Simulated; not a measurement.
# Hf2SnS3: from a guess to a relaxed structure, part 2 of 4

The task: take a trial cell of Hf2SnS3 to zero force and stress.

DFT PBE, scalar-relativistic, plane waves, PAW. The steps go on from the part before.

### Step 3. Coarse relaxation

input.yaml

```yaml
crystal:
  lattice:
    - [4.28522472, 0.0, 0.0]
    - [-2.14261236, 3.71111347, 0.0]
    - [0.0, 0.0, 8.45913734]
  atoms:
    - { symbol: Hf, position: [0.33333333, 0.66666667, 0.75200784] }
    - { symbol: Hf, position: [0.33333333, 0.66666667, 0.24799216] }
    - { symbol: Sn, position: [0.66666667, 0.33333333, 0.5] }
    - { symbol: S, position: [0.66666667, 0.33333333, 0.0] }
    - { symbol: S, position: [0.0, 0.0, 0.5] }
    - { symbol: S, position: [0.0, 0.0, 0.0] }
basis:
  ecutwfc: 420
kpoints:
  mp_grid: { grid: [6, 6, 2] }
hamiltonian:
  xc: pbe
scf:
  occupations: { method: gaussian, width: 0.1 }
  lower_state_search: "off"
output:
  forces: true
  stress: true
  eigenvalues: true
relax:
  adjacent_minimum: "off"
  f_tol: 0.04
  max_steps: 70
  cell: { stress_tol: 0.4 }
```

The run is started by

```bash
> dft run input.yaml --threads 1 --pin off --max-ram 2560MiB --backend cpu --events-out ev --progress --plain --runs-dir out
```

The program printed:

```text
Warning: RAYON_NUM_THREADS=1 ignored (pool sized by the plan → 1); use --threads N
Engine: dft, aarch64-unknown-linux-gnu
Pseudopotentials: kind: paw
Pseudopotential: Hf, paw, valence charge 26, recommended cutoff 420 eV (normal), Hf.paw
Pseudopotential: Sn, paw, valence charge 14, recommended cutoff 420 eV (normal), Sn.paw
Pseudopotential: S, paw, valence charge 6, recommended cutoff 420 eV (normal), S.paw
Functional definition: PBE
  parameter kappa = 0.804
  parameter beta = 0.06672455060314922
  exchange = pbe_x(kappa = kappa, mu = beta*pi^2/3)
  correlation = pbe_c(beta = beta)
Crystal: 6 atoms, lattice volume = 134.525 Å³
Basis set: ecut = 420 eV, 2615 PW (Γ), exchange–correlation on 60×60×120 points (8 copies of the dense FFT grid, shifted against one another)
Bands: 51, of which v1, the nominal top of the filled ones, is band 42 counted from 1 (41 counted from 0)
Symmetry: 12 space group operations
Space group: P-6m2 (ITA 187), of the structure as read, at distance tolerance 5.1e-5 Å
k-points: 14 of 72 (time reversal used)
Non-local potential: Hf, projectors of the file, l = 0: 3, l = 1: 2, l = 2: 2, l = 3: 3
Non-local potential: Sn, projectors of the file, l = 0: 2, l = 1: 2, l = 2: 2, l = 3: 2
Non-local potential: S, projectors of the file, l = 0: 2, l = 1: 2, l = 2: 2
PAW form: soft (Blöchl's): semilocal exchange-correlation on the pseudo side does not see the compensation charge
PAW one-centre angular grid: Hf, 590 points (default); XC on 64 Gauss nodes
PAW one-centre angular grid: Sn, 590 points (default); XC on 64 Gauss nodes
PAW one-centre angular grid: S, 110 points (default); XC on 64 Gauss nodes
Initial density: superposition of atomic densities (neutral atoms: chi_scale 0, normalization atom), corrected by the library's trained network
Initial wavefunctions: pseudopotential atomic-orbital guess
Functional: x = pbe(κ = 0.804, μ = 0.2195149727645171), c = pbe(β = 0.06672455060314922)
SCF iter   1: F=—  HF=-40169.135076 eV  |F-HF|=—  |Δ(HF+E_count)|=         —  Δρ=5.93e-3  dr2=1.14e-1  ethr=1.77e-3  ⟨swp⟩=6.0  Hψ=2554  notcnv=0
preconditioner: auto → Kerker (q_TF=auto, 2.522 Å⁻¹)  [metal: Δε(μ)=0.027 eV  Ē_g=12.736 eV  σ=0.100 eV  W_gap=0.15  n_scr=36 (ndim 8)  ℏωp=26.4 eV  f_vac=0.000  D(μ)=5.51/eV (n_scr^D=36)]
SCF iter   2: F=—  HF=-40169.122056 eV  |F-HF|=—  |Δ(HF+E_count)|=   1.30e-2  Δρ=3.52e-3  dr2=4.37e-2  ethr=1.35e-4  ⟨swp⟩=1.1  Hψ=827  notcnv=0
SCF iter   3: F=—  HF=-40169.115582 eV  |F-HF|=—  |Δ(HF+E_count)|=   6.47e-3  Δρ=7.82e-4  dr2=1.61e-3  ethr=5.21e-5  ⟨swp⟩=2.4  Hψ=1036  notcnv=0
SCF iter   4: F=—  HF=-40169.114353 eV  |F-HF|=—  |Δ(HF+E_count)|=   1.23e-3  Δρ=4.86e-4  dr2=6.38e-4  ethr=1.92e-6  ⟨swp⟩=2.0  Hψ=1295  notcnv=0
SCF iter   5: F=—  HF=-40169.114289 eV  |F-HF|=—  |Δ(HF+E_count)|=   6.38e-5  Δρ=1.43e-4  dr2=9.22e-5  ethr=7.60e-7  ⟨swp⟩=2.1  Hψ=904  notcnv=0
SCF iter   6: F=—  HF=-40169.114329 eV  |F-HF|=—  |Δ(HF+E_count)|=   4.02e-5  Δρ=4.96e-5  dr2=1.18e-5  ethr=1.10e-7  ⟨swp⟩=2.0  Hψ=1065  notcnv=0  defer=3
SCF iter   7: F=—  HF=-40169.114328 eV  |F-HF|=—  |Δ(HF+E_count)|=   9.56e-7  Δρ=2.32e-5  dr2=1.50e-6  ethr=1.40e-8  ⟨swp⟩=2.0  Hψ=1291  notcnv=0  defer=3
SCF iter   8: F=—  HF=-40169.114328 eV  |F-HF|=—  |Δ(HF+E_count)|=   2.86e-7  Δρ=5.61e-6  dr2=1.12e-7  ethr=1.79e-9  ⟨swp⟩=3.0  Hψ=1302  notcnv=0  defer=3
SCF iter   9: F=-40169.114328 eV  HF=-40169.114328 eV  |F-HF|=1.85e-8  |Δ(HF+E_count)|=   2.11e-8  Δρ=2.49e-6  dr2=1.47e-8  ethr=1.19e-10  ⟨swp⟩=8.4  Hψ=2697  notcnv=0
SCF 1 converged in 9 iterations: F = -40169.114328 eV  dr2 = 1.47e-8
relax step   1: F+E_penalty+E_count = -40169.11432789 eV  Δ(F+E_penalty+E_count) = +0.000e0 eV  max|allowed force component| = 8.771e-1 eV/Å  Δτ_max = 0.0000 Å  P = -3.475 GPa  Ω = 134.525 Å³  (9 SCF iters, dr2 threshold 1.00e-7 eV, accepted)
Crystal: 6 atoms, lattice volume = 130.522 Å³
Basis set: ecut = 420 eV, 2589 PW (Γ), exchange–correlation on 60×60×120 points (8 copies of the dense FFT grid, shifted against one another)
Initial density: handed on by an earlier stage of this run
Initial wavefunctions: those handed on with the density
iter 1 solved again at ethr=3.59e-4 eV; its pass at ethr=3.10e-3 eV (dr2=3.02e-1 eV) is discarded
SCF iter   1: F=—  HF=-40170.110315 eV  |F-HF|=—  |Δ(HF+E_count)|=         —  Δρ=8.26e-3  dr2=3.05e-1  ethr=3.59e-4  ⟨swp⟩=1.2  Hψ=3413  notcnv=0
preconditioner: auto → Kerker (q_TF=auto, 2.535 Å⁻¹)  [metal: Δε(μ)=0.057 eV  Ē_g=12.758 eV  σ=0.100 eV  W_gap=0.31  n_scr=36 (ndim 8)  ℏωp=26.8 eV  f_vac=0.000  D(μ)=7.15/eV (n_scr^D=68)]
SCF iter   2: F=—  HF=-40170.083726 eV  |F-HF|=—  |Δ(HF+E_count)|=   2.66e-2  Δρ=4.46e-3  dr2=1.23e-1  ethr=3.59e-4  ⟨swp⟩=2.0  Hψ=777  notcnv=0
SCF iter   3: F=—  HF=-40170.073579 eV  |F-HF|=—  |Δ(HF+E_count)|=   1.01e-2  Δρ=1.42e-3  dr2=3.93e-3  ethr=1.46e-4  ⟨swp⟩=2.1  Hψ=1178  notcnv=0
SCF iter   4: F=—  HF=-40170.067174 eV  |F-HF|=—  |Δ(HF+E_count)|=   6.40e-3  Δρ=8.92e-4  dr2=1.46e-3  ethr=4.68e-6  ⟨swp⟩=2.1  Hψ=1326  notcnv=0  defer=1
SCF iter   5: F=—  HF=-40170.066836 eV  |F-HF|=—  |Δ(HF+E_count)|=   3.38e-4  Δρ=3.19e-4  dr2=3.32e-4  ethr=1.74e-6  ⟨swp⟩=2.0  Hψ=1072  notcnv=0  defer=1
SCF iter   6: F=—  HF=-40170.066783 eV  |F-HF|=—  |Δ(HF+E_count)|=   5.33e-5  Δρ=1.21e-4  dr2=1.78e-5  ethr=3.95e-7  ⟨swp⟩=2.0  Hψ=1034  notcnv=0  defer=1
SCF iter   7: F=—  HF=-40170.066772 eV  |F-HF|=—  |Δ(HF+E_count)|=   1.09e-5  Δρ=2.70e-5  dr2=1.15e-6  ethr=2.12e-8  ⟨swp⟩=2.4  Hψ=1308  notcnv=0  defer=1
SCF iter   8: F=-40170.066771 eV  HF=-40170.066771 eV  |F-HF|=1.31e-7  |Δ(HF+E_count)|=   2.30e-7  Δρ=8.59e-6  dr2=2.11e-7  ethr=7.14e-10  ⟨swp⟩=7.6  Hψ=3639  notcnv=0
SCF 2 converged in 8 iterations: F = -40170.066771 eV  dr2 = 2.11e-7
relax step   2: F+E_penalty+E_count = -40170.06677136 eV  Δ(F+E_penalty+E_count) = -9.524e-1 eV  max|allowed force component| = 8.888e-1 eV/Å  Δτ_max = 0.0613 Å  P = -3.584 GPa  Ω = 130.522 Å³  energy of the carried Pulay correction = +7.453e-4 eV  (8 SCF iters, dr2 threshold 6.00e-7 eV, accepted)
Crystal: 6 atoms, lattice volume = 126.031 Å³
Basis set: ecut = 420 eV, 2467 PW (Γ), exchange–correlation on 60×60×120 points (8 copies of the dense FFT grid, shifted against one another)
iter 1 solved again at ethr=4.76e-4 eV; its pass at ethr=3.10e-3 eV (dr2=4.00e-1 eV) is discarded
SCF iter   1: F=—  HF=-40171.119827 eV  |F-HF|=—  |Δ(HF+E_count)|=         —  Δρ=1.01e-2  dr2=4.05e-1  ethr=4.76e-4  ⟨swp⟩=2.1  Hψ=4103  notcnv=0
preconditioner: auto → Kerker (q_TF=auto, 2.550 Å⁻¹)  [metal: Δε(μ)=0.052 eV  Ē_g=12.835 eV  σ=0.100 eV  W_gap=0.28  n_scr=36 (ndim 8)  ℏωp=27.3 eV  f_vac=0.000  D(μ)=5.43/eV (n_scr^D=36)]
SCF iter   2: F=—  HF=-40171.073449 eV  |F-HF|=—  |Δ(HF+E_count)|=   4.64e-2  Δρ=6.29e-3  dr2=2.13e-1  ethr=4.76e-4  ⟨swp⟩=2.3  Hψ=860  notcnv=0
SCF iter   3: F=—  HF=-40171.040807 eV  |F-HF|=—  |Δ(HF+E_count)|=   3.26e-2  Δρ=2.31e-3  dr2=8.43e-3  ethr=2.53e-4  ⟨swp⟩=3.4  Hψ=1327  notcnv=0
SCF iter   4: F=—  HF=-40171.040153 eV  |F-HF|=—  |Δ(HF+E_count)|=   6.55e-4  Δρ=8.06e-4  dr2=2.65e-3  ethr=1.00e-5  ⟨swp⟩=2.0  Hψ=1404  notcnv=0  defer=2
SCF iter   5: F=—  HF=-40171.039320 eV  |F-HF|=—  |Δ(HF+E_count)|=   8.33e-4  Δρ=5.24e-4  dr2=2.14e-3  ethr=3.16e-6  ⟨swp⟩=2.0  Hψ=1255  notcnv=0  defer=2
SCF iter   6: F=—  HF=-40171.038990 eV  |F-HF|=—  |Δ(HF+E_count)|=   3.30e-4  Δρ=1.38e-4  dr2=4.27e-5  ethr=2.55e-6  ⟨swp⟩=2.0  Hψ=774  notcnv=0  defer=2
SCF iter   7: F=—  HF=-40171.038890 eV  |F-HF|=—  |Δ(HF+E_count)|=   1.00e-4  Δρ=6.13e-5  dr2=1.52e-5  ethr=5.08e-8  ⟨swp⟩=2.2  Hψ=1283  notcnv=0  defer=2
SCF iter   8: F=-40171.038888 eV  HF=-40171.038888 eV  |F-HF|=6.69e-8  |Δ(HF+E_count)|=   2.13e-6  Δρ=1.36e-5  dr2=3.39e-7  ethr=7.14e-10  ⟨swp⟩=10.1  Hψ=4799  notcnv=0
SCF 3 converged in 8 iterations: F = -40171.038888 eV  dr2 = 3.39e-7
relax step   3: F+E_penalty+E_count = -40171.03888753 eV  Δ(F+E_penalty+E_count) = -9.721e-1 eV  max|allowed force component| = 1.231e0 eV/Å  Δτ_max = 0.0643 Å  P = -3.381 GPa  Ω = 126.031 Å³  energy of the carried Pulay correction = +1.609e-3 eV  (8 SCF iters, dr2 threshold 6.00e-7 eV, accepted)
[... from here on, the SCF cycles and remarks between the steps are left out ...]
relax step   4: F+E_penalty+E_count = -40171.92998859 eV  Δ(F+E_penalty+E_count) = -8.911e-1 eV  max|allowed force component| = 1.092e0 eV/Å  Δτ_max = 0.0851 Å  P = -1.997 GPa  Ω = 121.262 Å³  energy of the carried Pulay correction = +2.559e-3 eV  (8 SCF iters, dr2 threshold 6.00e-7 eV, accepted)
relax step   5: F+E_penalty+E_count = -40172.61422880 eV  Δ(F+E_penalty+E_count) = -6.842e-1 eV  max|allowed force component| = 5.535e-1 eV/Å  Δτ_max = 0.1144 Å  P = +1.230 GPa  Ω = 116.907 Å³  energy of the carried Pulay correction = +3.458e-3 eV  (9 SCF iters, dr2 threshold 6.00e-7 eV, accepted)
relax step   6: F+E_penalty+E_count = -40172.34890775 eV  Δ(F+E_penalty+E_count) = +2.653e-1 eV  max|allowed force component| = 3.781e0 eV/Å  Δτ_max = 0.1920 Å  P = +3.602 GPa  Ω = 119.875 Å³  energy of the carried Pulay correction = +2.842e-3 eV  (8 SCF iters, dr2 threshold 6.00e-7 eV, rejected (line search))
relax step   7: F+E_penalty+E_count = -40172.77387428 eV  Δ(F+E_penalty+E_count) = -1.596e-1 eV  max|allowed force component| = 1.576e-1 eV/Å  Δτ_max = 0.0110 Å  P = -0.625 GPa  Ω = 119.091 Å³  energy of the carried Pulay correction = +3.003e-3 eV  (12 SCF iters, accepted)
relax step   8: F+E_penalty+E_count = -40172.84430908 eV  Δ(F+E_penalty+E_count) = -7.043e-2 eV  max|allowed force component| = 5.172e-1 eV/Å  Δτ_max = 0.0243 Å  P = +0.353 GPa  Ω = 117.293 Å³  energy of the carried Pulay correction = +3.377e-3 eV  (7 SCF iters, dr2 threshold 6.00e-7 eV, accepted)
relax step   9: F+E_penalty+E_count = -40172.85904347 eV  Δ(F+E_penalty+E_count) = -1.473e-2 eV  max|allowed force component| = 9.163e-1 eV/Å  Δτ_max = 0.0790 Å  P = +0.484 GPa  Ω = 115.688 Å³  energy of the carried Pulay correction = +3.716e-3 eV  (8 SCF iters, dr2 threshold 6.00e-7 eV, accepted)
relax step  10: F+E_penalty+E_count = -40172.94670296 eV  Δ(F+E_penalty+E_count) = -8.766e-2 eV  max|allowed force component| = 2.957e-1 eV/Å  Δτ_max = 0.0984 Å  P = +1.400 GPa  Ω = 113.387 Å³  energy of the carried Pulay correction = +4.208e-3 eV  (9 SCF iters, dr2 threshold 6.00e-7 eV, accepted)
relax step  11: F+E_penalty+E_count = -40172.96258917 eV  Δ(F+E_penalty+E_count) = -1.589e-2 eV  max|allowed force component| = 1.156e-1 eV/Å  Δτ_max = 0.0266 Å  P = -0.003 GPa  Ω = 114.856 Å³  energy of the carried Pulay correction = +3.893e-3 eV  (7 SCF iters, dr2 threshold 6.00e-7 eV, accepted)
relax step  12: F+E_penalty+E_count = -40172.96540005 eV  Δ(F+E_penalty+E_count) = -2.811e-3 eV  max|allowed force component| = 2.344e-3 eV/Å  Δτ_max = 0.0323 Å  P = -0.116 GPa  Ω = 114.854 Å³  energy of the carried Pulay correction = +3.893e-3 eV  (7 SCF iters, dr2 threshold 6.00e-7 eV, accepted)
Basis set: ecut = 420 eV, 2223 PW (Γ), exchange–correlation on 64×64×90 points (8 copies of the dense FFT grid, shifted against one another)
Initial wavefunctions: pseudopotential atomic-orbital guess (no wavefunctions were taken with the density)
iter 1 solved again at ethr=6.69e-8 eV; its pass at ethr=3.10e-3 eV (dr2=5.62e-5 eV) is discarded
SCF iter   1: F=—  HF=-40172.966647 eV  |F-HF|=—  |Δ(HF+E_count)|=         —  Δρ=1.34e-4  dr2=2.83e-6  ethr=6.69e-8  ⟨swp⟩=3.9  Hψ=4465  notcnv=0
preconditioner: auto → Kerker (q_TF=auto, 2.590 Å⁻¹)  [metal: Δε(μ)=0.030 eV  Ē_g=12.927 eV  σ=0.100 eV  W_gap=0.17  n_scr=34 (ndim 8)  ℏωp=28.6 eV  f_vac=0.000  D(μ)=5.81/eV (n_scr^D=54)]
SCF iter   2: F=—  HF=-40172.966671 eV  |F-HF|=—  |Δ(HF+E_count)|=   2.40e-5  Δρ=8.82e-5  dr2=3.45e-6  ethr=3.37e-9  ⟨swp⟩=2.1  Hψ=1320  notcnv=0
SCF iter   3: F=—  HF=-40172.966673 eV  |F-HF|=—  |Δ(HF+E_count)|=   2.18e-6  Δρ=4.25e-5  dr2=5.21e-7  ethr=3.37e-9  ⟨swp⟩=2.0  Hψ=1279  notcnv=0
SCF iter   4: F=—  HF=-40172.966674 eV  |F-HF|=—  |Δ(HF+E_count)|=   8.45e-7  Δρ=5.62e-6  dr2=2.23e-8  ethr=6.21e-10  ⟨swp⟩=2.0  Hψ=1115  notcnv=0
SCF iter   5: F=—  HF=-40172.966674 eV  |F-HF|=—  |Δ(HF+E_count)|=   1.90e-8  Δρ=1.94e-6  dr2=6.88e-9  ethr=2.66e-11  ⟨swp⟩=2.0  Hψ=1305  notcnv=0
SCF iter   6: F=-40172.966674 eV  HF=-40172.966674 eV  |F-HF|=7.28e-12  |Δ(HF+E_count)|=   1.34e-9  Δρ=7.10e-7  dr2=5.45e-10  ethr=4.57e-12  ⟨swp⟩=4.4  Hψ=2476  notcnv=0
SCF 13 converged in 6 iterations: F = -40172.966674 eV  dr2 = 5.45e-10
relax step  13: F+E_penalty+E_count = -40172.96667388 eV  Δ(F+E_penalty+E_count) = -1.274e-3 eV  max|allowed force component| = 2.117e-3 eV/Å  Δτ_max = 0.0000 Å  P = -0.108 GPa  Ω = 114.854 Å³  stress off target by 1.13e-1 GPa  SCF on the basis re-selected at this cell (its energy is not comparable with the rows above)  (6 SCF iters)
basis re-selected at this cell: Δ(F+E_penalty+E_count) = -1.274e-3 eV, ΔP = +0.008 GPa vs the last step (what re-selecting the basis moved, of the pressure what is left beyond the Pulay correction that the steps carried, after the strain that the cell walked since its last selection, with what the two solves' SCF thresholds leave and, on support functions, any second-order correction that the steps lacked; it is no measure of the basis error at this ecutwfc). The dense FFT grid was sized anew with the basis: this SCF ran on 32×32×45 points, the steps before it on 30×30×60, so part of this shift can come from that change (see relax.cell in the input reference). This SCF's stress stands 1.13e-1 GPa from its target on what of the cell is left free (relax.cell.stress_tol is 4.00e-1 GPa) and its largest allowed force component is 2.12e-3 eV/Å (relax.f_tol is 4.00e-2 eV/Å): within both
SCF converged after 6 iterations
Free energy (F): -40172.966674 eV
Harris-Foulkes:  -40172.966674 eV  (|F-HF|=7.28e-12)
Internal energy: -40172.937620 eV  (E = F + TS)
E sigma→0 (E₀):  -40172.952147 eV
Entropy (-TS):   -0.029054 eV (-4.842 meV/atom)
Fermi energy:    14.867168 eV
--- Per-component energies (eV) ---
  E_band       = -145.301932
  E_kinetic    = 1347.759018
  E_local      = -13380.449758  (includes V_loc(G=0)·N_el)
  E_nonlocal   = -2435.324605
  E_hartree    = 6362.587258
  E_xc         = -1271.797108
  E_vxc        = -888.491860  (∫ρ·V_xc dr)
  E_paw        = -19787.862658  (= ΣΔE_a)
  E_vpaw       = 2486.031905  (= ΣTr[D̂ρ^β])
  E_aug_tail   = 0.000002  (compensation charges beyond the density's cutoff)
  E_ewald      = -11007.849768
  E_smearing   = -0.029054  (= −TS)
  E_closure    = 0.000000  (closes the sum)
  Σ components = -40172.966674   (vs F -40172.966674, Δ=0.00e0)
--- Forces (eV/Å), atoms counted from 1 ---
  atom   1  Hf    -0.00000000     0.00000000    -0.00211675
  atom   2  Hf    -0.00000000     0.00000000     0.00211675
  atom   3  Sn     0.00000000    -0.00000000    -0.00000000
  atom   4  S      0.00000000     0.00000000     0.00000000
  atom   5  S      0.00000000     0.00000000     0.00000000
  atom   6  S     -0.00000000    -0.00000000     0.00000000
  max |Σ_I F_I| component: 8.79e-17 eV/Å
--- Stress (GPa, compression-positive) ---
       -0.105915      -0.000000       0.000000
       -0.000000      -0.105915       0.000000
        0.000000       0.000000      -0.112879
  P = ⅓ Tr σ = -0.1082 GPa (-1.082 kbar)
--- Band table (eV; the first three rows and the last of 14) ---
  k-point 0: bands = ["-48.4175", "-48.3914", "-17.1856", "-17.0767", "-17.0767", "-17.0213", "-17.0213", "-16.6889", "-6.5162", "-6.5162", "-6.5095", "-6.4968", "-6.4968", "-0.6299", "0.8871", "1.5811", "1.5878", "1.5936", "1.5939", "1.5939", "1.5947", "1.6091", "1.6091", "1.6120", "1.6120", "1.6375", "1.6460", "1.6460", "1.6621", "3.7874", "7.4889", "8.7833", "8.7833", "9.0178", "10.4695", "10.4695", "11.6422", "11.6422", "11.8656", "12.6120", "13.6490", "13.6490", "13.9471", "14.6854", "14.6854", "17.1817", "17.4600", "17.4600", "17.7762", "17.8880", "17.8880"]
  k-point 1: bands = ["-48.4099", "-48.3991", "-17.0576", "-17.0576", "-17.0406", "-17.0406", "-17.0165", "-16.8672", "-6.5161", "-6.5161", "-6.5079", "-6.4969", "-6.4969", "-0.3275", "0.4310", "1.5774", "1.5880", "1.5940", "1.5943", "1.5999", "1.5999", "1.6029", "1.6029", "1.6239", "1.6239", "1.6314", "1.6332", "1.6332", "1.6464", "3.7821", "7.9638", "9.1584", "9.1584", "9.8341", "9.8341", "10.0472", "10.5793", "11.8551", "11.8551", "13.1846", "13.1846", "13.6040", "14.4819", "15.5574", "15.6413", "16.4725", "16.4725", "16.5159", "16.5159", "17.5905", "17.5905"]
  k-point 2: bands = ["-48.4175", "-48.3914", "-17.1847", "-17.0802", "-17.0774", "-17.0236", "-17.0220", "-16.6887", "-6.5221", "-6.5131", "-6.5027", "-6.4976", "-6.4965", "-0.4375", "0.9603", "1.5804", "1.5886", "1.5929", "1.5943", "1.5947", "1.5948", "1.6089", "1.6092", "1.6118", "1.6119", "1.6345", "1.6456", "1.6459", "1.6625", "3.3445", "7.7571", "7.7685", "8.7238", "9.4323", "9.8957", "10.9727", "11.2996", "11.7047", "12.4013", "12.9522", "13.7442", "13.9984", "14.1822", "14.9316", "15.6110", "17.1750", "17.3174", "17.4174", "17.6998", "18.0016", "18.2190"]
  k-point 13: bands = ["-48.4098", "-48.3990", "-17.0665", "-17.0657", "-17.0482", "-17.0481", "-17.0141", "-16.8648", "-6.5277", "-6.5042", "-6.4993", "-6.4969", "-6.4906", "1.0596", "1.0952", "1.3984", "1.5895", "1.5904", "1.5911", "1.5917", "1.6035", "1.6163", "1.6168", "1.6170", "1.6249", "1.6295", "1.6321", "1.6349", "1.6440", "1.6490", "5.7560", "7.7295", "8.1590", "10.8451", "10.8844", "11.3154", "11.6291", "11.8139", "13.5679", "13.9017", "14.2047", "14.8287", "15.0940", "16.0248", "16.0870", "16.2218", "16.3845", "16.4200", "16.6072", "17.4398", "17.6942"]
--- Relaxed structure (12 steps of the walk, 11 accepted, 1 SCFs on fresh bases) ---
  F+E_penalty+E_count = -40172.96667388 eV   max|allowed force component| = 2.117e-3 eV/Å   (the final SCF, on the basis selected at the relaxed cell)
  cell:  # Å, volume = 114.8543 Å³
    - [4.6090803961469895, -7.274963589726498e-33, -2.1475907275945385e-34]
    - [-2.3045401980734948, 3.9915807111481367, -1.2801023652627888e-17]
    - [4.239396087266767e-34, -2.917874057697659e-17, 6.242926014564945]
  atoms:
    - { symbol: Hf, position: [0.3333333333333334, 0.6666666666666669, 0.7583227499147353] }
    - { symbol: Hf, position: [0.3333333333333334, 0.6666666666666669, 0.2416772500852647] }
    - { symbol: Sn, position: [0.6666666666666667, 0.3333333333333334, 0.5000000000000001] }
    - { symbol: S, position: [0.6666666666666667, 0.3333333333333334, -2.8888949165808538e-34] }
    - { symbol: S, position: [-4.237045877651919e-33, -7.703719777548943e-33, 0.5000000000000001] }
    - { symbol: S, position: [3.885696231279288e-33, 7.311970024805206e-33, -4.94401521596633e-34] }
```

It took 2.8 min on 1 thread of Arm Neoverse V1, shared host; peak memory 0.47 GiB.

Relaxation path:

| step | energy from step 1 (eV/cell) | largest force component (eV/Å) | pressure (GPa) | volume (Å³) |
| --- | --- | --- | --- | --- |
| 1 | 0.0000 | 0.8771 | -3.48 | 134.53 |
| 2 | -0.9524 | 0.8888 | -3.58 | 130.52 |
| 3 | -1.9246 | 1.2314 | -3.38 | 126.03 |
| 4 | -2.8157 | 1.0925 | -2.00 | 121.26 |
| 5 | -3.4999 | 0.5535 | 1.23 | 116.91 |
| 6 | -3.2346 | 3.7812 | 3.60 | 119.88 |
| 7 | -3.6595 | 0.1576 | -0.62 | 119.09 |
| 8 | -3.7300 | 0.5172 | 0.35 | 117.29 |
| 9 | -3.7447 | 0.9163 | 0.48 | 115.69 |
| 10 | -3.8324 | 0.2957 | 1.40 | 113.39 |
| 11 | -3.8483 | 0.1156 | 0.00 | 114.86 |
| 12 | -3.8511 | 0.0023 | -0.12 | 114.85 |
| 13 | -3.8523 | 0.0021 | -0.11 | 114.85 |

Step 1 is the start. Step 13 repeats the geometry before it on a plane-wave basis chosen anew for that cell, so its energy need not be comparable with the rows above. Step 6 was tried and not accepted.

|  | before | after | change |
| --- | --- | --- | --- |
| a (Å) | 4.285 | 4.609 | +7.6 % |
| b (Å) | 4.285 | 4.609 | +7.6 % |
| c (Å) | 8.459 | 6.243 | -26.2 % |
| volume (Å³/atom) | 22.42 | 19.14 | -14.6 % |
| shortest distance (Å) | 2.474 | 2.661 | +7.6 % |
| space group (0.01 Å) | P-6m2 | P-6m2 | same |

Forces and stress were held to the start's 12 operations: a distortion of lower symmetry was not tested.

[end of part 2 of 4]
